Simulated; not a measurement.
# CH6AlBOS, SMILES B[O][AlH][CH2]S: a comparison of dispersion corrections

With the program, Python API.

Run as a notebook:

```python
from dataclasses import dataclass

import dft as az
```

```python
@dataclass(frozen=True)
class Options:
    basis_set: str = 'def2-SVP'
```

```python
cfg = Options()
```

```python
molecule = (
    az.Crystal.molecule()
    .atom('B', [-0.6259, 2.1423, 0.5809])
    .atom('O', [0.5913, 1.6053, 1.0011])
    .atom('Al', [1.0101, 0.4036, -0.3232])
    .atom('C', [0.5274, -1.4835, -0.1671])
    .atom('S', [-1.3578, -1.5702, -0.1436])
    .atom('H', [-0.6848, 3.1918, -0.0799])
    .atom('H', [-1.6686, 1.7104, 0.9274])
    .atom('H', [1.953, 0.8888, -1.5683])
    .atom('H', [0.8334, -2.046, -0.9967])
    .atom('H', [0.8647, -1.933, 0.7927])
    .atom('H', [-1.3774, -2.9666, -0.0028])
)
```

```python
job = molecule.calculation().basis(gaussian=cfg.basis_set)
for name in ['pbe', 'b3lyp']:
    for correction in ('d3bj', 'd4'):
        rep = job.functional(name, dispersion=correction).run(threads=1).report
        print(f'{name:8s} {correction:5s} total {rep["free_energy_ev"]:.5f} eV, of which dispersion {1000 * rep["dispersion"]["energy"]["ev"]:.2f} meV')
```

    pbe      d3bj  total -21269.75124 eV, of which dispersion -233.34 meV
    pbe      d4    total -21269.75367 eV, of which dispersion -235.76 meV
    b3lyp    d3bj  total -21284.76016 eV, of which dispersion -427.33 meV
    b3lyp    d4    total -21284.71345 eV, of which dispersion -380.62 meV

Notes:
- Total energies depend on the basis set; only differences at equal settings carry meaning.
- The geometry is a force-field or estimated start, not a minimum of this method, and the basis set is short of its limit. D4 holds the three-body term, and d3bj doesn't.
- b3lyp holds the VWN-RPA fit, as in Gaussian; the form of ORCA and Turbomole is b3lyp5.
- Hardware and time: 13 s on 1 thread of Arm Neoverse V1, with other jobs on the host, peak memory 0.27 GiB.
